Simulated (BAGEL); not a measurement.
# doublet CH6OSSi+ at 3 levels

Wanted: a comparison of 3 runs (ROHF/6-31G*, ROHF/def2-SVP, UHF/def2-SVP) of doublet CH6OSSi+. 

Program for the calculation: BAGEL 1.2.2.

## 1. The system as given

CH6OSSi+: 10 atoms, total charge +1, spin state doublet. As SMILES of the parent species, `OC[SiH2]S`. Geometry: relaxed at PBE0-D4/def2-TZVP. That shape belongs to the parent species and isn't relaxed for this state.

Bond lengths: O1–C2 1.420 Å, C2–Si3 1.886 Å, Si3–S4 2.134 Å, O1–H5 0.960 Å, C2–H6 1.098 Å, C2–H7 1.100 Å, Si3–H8 1.486 Å, Si3–H9 1.486 Å, S4–H10 1.346 Å. Some angles: O1–C2–Si3 107.3°, C2–Si3–S4 109.7°, O1–C2–H6 111.9°, O1–C2–H7 111.8°, Si3–C2–H6 109.0°, Si3–C2–H7 109.2°, C2–O1–H5 109.0°, C2–Si3–H8 109.2°, C2–Si3–H9 110.1°, S4–Si3–H8 111.8°.

## 2. The energy at ROHF/6-31G(d) (density fitting with qzvpp-jkfit, spherical functions) (run 1)

input.json

```json
{ "bagel": [

{
  "title": "molecule",
  "basis": "6-31gs.json",
  "df_basis": "qzvpp-jkfit",
  "angstrom": true,
  "geometry": [
    { "atom": "O", "xyz": [   -0.745800,    0.787500,   -1.172200 ] },
    { "atom": "C", "xyz": [   -0.581100,    0.721600,    0.236300 ] },
    { "atom": "Si", "xyz": [    0.294800,   -0.903400,    0.621600 ] },
    { "atom": "S", "xyz": [    2.163700,   -0.972300,   -0.405600 ] },
    { "atom": "H", "xyz": [   -1.147600,    1.628600,   -1.401600 ] },
    { "atom": "H", "xyz": [    0.025700,    1.554000,    0.617100 ] },
    { "atom": "H", "xyz": [   -1.547200,    0.746100,    0.761500 ] },
    { "atom": "H", "xyz": [   -0.586600,   -2.037100,    0.241000 ] },
    { "atom": "H", "xyz": [    0.608400,   -0.982100,    2.071500 ] },
    { "atom": "H", "xyz": [    1.598700,   -0.594200,   -1.566800 ] }
  ]
},
{
  "title": "rohf",
  "charge": 1,
  "nopen": 1
},
{
  "title": "print",
  "file": "orbitals.molden",
  "orbitals": true
}

]}
```

The basis set 6-31G* is read from a file made from the Basis Set Exchange's data (not shown).

Started as:

```sh
$ BAGEL_NUM_THREADS=1 BAGEL input.json > input.out
```

Log:

```text
* using 1 threads per process

  ===============================================================
  ===============================================================

  *** Geometry ***

  { "atom" : "O", "xyz" : [     -1.409358,      1.488159,     -2.215137 ] },
  { "atom" : "C", "xyz" : [     -1.098120,      1.363626,      0.446542 ] },
  { "atom" : "Si", "xyz" : [      0.557091,     -1.707179,      1.174654 ] },
[... 6 lines of this table left out ...]
  { "atom" : "H", "xyz" : [      3.021105,     -1.122875,     -2.960823 ] },

  Number of auxiliary basis functions:      516

  Since a DF basis is specified, we compute 2- and 3-index integrals:
    o Being stored without compression. Storage requirement is 0.024 GB

  Number of basis functions:       76
  Number of electrons      :       50

    * METHOD: MOLECULE                             0.28

  *** Open-shell HF ***

  === Nuclear Repulsion ===
   219.1096734076

      * DIIS with orbital gradients will be used.

  === ROHF iteration (6-31gs.json) ===
      0       -802.14072162          0.03565784           0.13
      1       -802.27677863          0.01957494           0.13
      2       -802.31005631          0.01235840           0.13
[... 20 lines of this table left out ...]
     23       -802.33050234          0.00000001           0.13
    * SCF iteration converged.

    * S^2 (ROHF) is 0.7500

    * Permanent dipole moment:
           (   -0.854643,     0.052851,    -0.011089) a.u.

    * METHOD: ROHF                                 3.25

    * METHOD: PRINT                                0.01

  ===============================================================
```

Run time: 3.9 s. Hardware: 1 thread of Arm Neoverse V1, shared host; peak memory 0.12 GiB.

## 3. A single-point energy at ROHF/def2-SVP (density fitting with qzvpp-jkfit) (run 2)

hf.json

```json
{ "bagel" : [

{
  "title" : "molecule",
  "basis" : "svp",
  "df_basis" : "qzvpp-jkfit",
  "angstrom" : true,
  "geometry" : [
    { "atom" : "O", "xyz" : [   -0.745800,    0.787500,   -1.172200 ] },
    { "atom" : "C", "xyz" : [   -0.581100,    0.721600,    0.236300 ] },
    { "atom" : "Si", "xyz" : [    0.294800,   -0.903400,    0.621600 ] },
    { "atom" : "S", "xyz" : [    2.163700,   -0.972300,   -0.405600 ] },
    { "atom" : "H", "xyz" : [   -1.147600,    1.628600,   -1.401600 ] },
    { "atom" : "H", "xyz" : [    0.025700,    1.554000,    0.617100 ] },
    { "atom" : "H", "xyz" : [   -1.547200,    0.746100,    0.761500 ] },
    { "atom" : "H", "xyz" : [   -0.586600,   -2.037100,    0.241000 ] },
    { "atom" : "H", "xyz" : [    0.608400,   -0.982100,    2.071500 ] },
    { "atom" : "H", "xyz" : [    1.598700,   -0.594200,   -1.566800 ] }
  ]
},
{ "title" : "rohf", "charge" : 1, "nopen" : 1 },
{ "title" : "print", "file" : "orbitals.molden", "orbitals" : true }

]}
```

Started as:

```sh
$ BAGEL_NUM_THREADS=1 BAGEL hf.json > hf.out
```

Log:

```text
* using 1 threads per process

  ===============================================================
  ===============================================================

  *** Geometry ***

  { "atom" : "O", "xyz" : [     -1.409358,      1.488159,     -2.215137 ] },
  { "atom" : "C", "xyz" : [     -1.098120,      1.363626,      0.446542 ] },
  { "atom" : "Si", "xyz" : [      0.557091,     -1.707179,      1.174654 ] },
[... 6 lines of this table left out ...]
  { "atom" : "H", "xyz" : [      3.021105,     -1.122875,     -2.960823 ] },

  Number of auxiliary basis functions:      516

  Since a DF basis is specified, we compute 2- and 3-index integrals:
    o Being stored without compression. Storage requirement is 0.036 GB

  Number of basis functions:       94
  Number of electrons      :       50

    * METHOD: MOLECULE                             0.28

  *** Open-shell HF ***

  === Nuclear Repulsion ===
   219.1096734076

      * DIIS with orbital gradients will be used.

  === ROHF iteration (svp) ===
      0       -801.89251447          0.02860645           0.17
      1       -802.02607060          0.01575703           0.17
      2       -802.05657757          0.00950171           0.17
[... 20 lines of this table left out ...]
     23       -802.07386599          0.00000001           0.17
    * SCF iteration converged.

    * S^2 (ROHF) is 0.7500

    * Permanent dipole moment:
           (   -0.823955,     0.057648,    -0.004227) a.u.

    * METHOD: ROHF                                 4.21

    * METHOD: PRINT                                0.02

  ===============================================================
```

Run time: 4.8 s. Hardware: 1 thread of Arm Neoverse V1, shared host; peak memory 0.14 GiB.

## 4. The energy at UHF/def2-SVP (density fitting with qzvpp-jkfit) (run 3)

input.json

```json
{ "bagel" : [

{
  "title" : "molecule",
  "basis" : "svp",
  "df_basis" : "qzvpp-jkfit",
  "angstrom" : true,
  "geometry" : [
    { "atom" : "O", "xyz" : [      -0.745800,       0.787500,      -1.172200 ] },
    { "atom" : "C", "xyz" : [      -0.581100,       0.721600,       0.236300 ] },
    { "atom" : "Si", "xyz" : [       0.294800,      -0.903400,       0.621600 ] },
    { "atom" : "S", "xyz" : [       2.163700,      -0.972300,      -0.405600 ] },
    { "atom" : "H", "xyz" : [      -1.147600,       1.628600,      -1.401600 ] },
    { "atom" : "H", "xyz" : [       0.025700,       1.554000,       0.617100 ] },
    { "atom" : "H", "xyz" : [      -1.547200,       0.746100,       0.761500 ] },
    { "atom" : "H", "xyz" : [      -0.586600,      -2.037100,       0.241000 ] },
    { "atom" : "H", "xyz" : [       0.608400,      -0.982100,       2.071500 ] },
    { "atom" : "H", "xyz" : [       1.598700,      -0.594200,      -1.566800 ] }
  ]
},

{
  "title" : "uhf",
  "charge" : 1,
  "nopen" : 1
},

{
  "title" : "print",
  "file" : "orbitals.molden",
  "orbitals" : true
}

]}
```

Started as:

```sh
$ BAGEL_NUM_THREADS=1 BAGEL input.json > input.out
```

Log:

```text
* using 1 threads per process

  ===============================================================
  ===============================================================

  *** Geometry ***

  { "atom" : "O", "xyz" : [     -1.409358,      1.488159,     -2.215137 ] },
  { "atom" : "C", "xyz" : [     -1.098120,      1.363626,      0.446542 ] },
  { "atom" : "Si", "xyz" : [      0.557091,     -1.707179,      1.174654 ] },
[... 6 lines of this table left out ...]
  { "atom" : "H", "xyz" : [      3.021105,     -1.122875,     -2.960823 ] },

  Number of auxiliary basis functions:      516

  Since a DF basis is specified, we compute 2- and 3-index integrals:
    o Being stored without compression. Storage requirement is 0.036 GB

  Number of basis functions:       94
  Number of electrons      :       50

    * METHOD: MOLECULE                             0.28

  *** Open-shell HF ***

  === Nuclear Repulsion ===
   219.1096734076

      * DIIS with orbital gradients will be used.

  === UHF iteration (svp) ===
      0       -801.89251447          0.02860645           0.17
      1       -802.03086696          0.01574456           0.17
      2       -802.06157047          0.00947175           0.17
[... 21 lines of this table left out ...]
     24       -802.07849670          0.00000001           0.16
    * SCF iteration converged.

    * S^2 (UHF) is 0.7613

    * Permanent dipole moment:
           (   -0.820336,     0.057620,    -0.006235) a.u.

    * METHOD: UHF                                  4.35

    * METHOD: PRINT                                0.02

  ===============================================================
```

Run time: 4.8 s. Hardware: 1 thread of Arm Neoverse V1, shared host; peak memory 0.14 GiB.

## 5. The series

| run | level | energy (Eh) | ⟨S²⟩ | wall time |
| --- | --- | --- | --- | --- |
| 1 | ROHF/6-31G* (density fitting with qzvpp-jkfit, spherical functions) | -802.330502 | 0.750 | 3.9 s |
| 2 | ROHF/def2-SVP (density fitting with qzvpp-jkfit) | -802.073866 | 0.750 | 4.8 s |
| 3 | UHF/def2-SVP (density fitting with qzvpp-jkfit) | -802.078497 | 0.761 | 4.8 s |

## 6. Results

| quantity | value |
| --- | --- |
| run 3: total energy | -802.07850 Eh |
| run 3: ⟨S²⟩ | 0.761 |

In words: All runs together took 14 s, the longest 4.8 s.
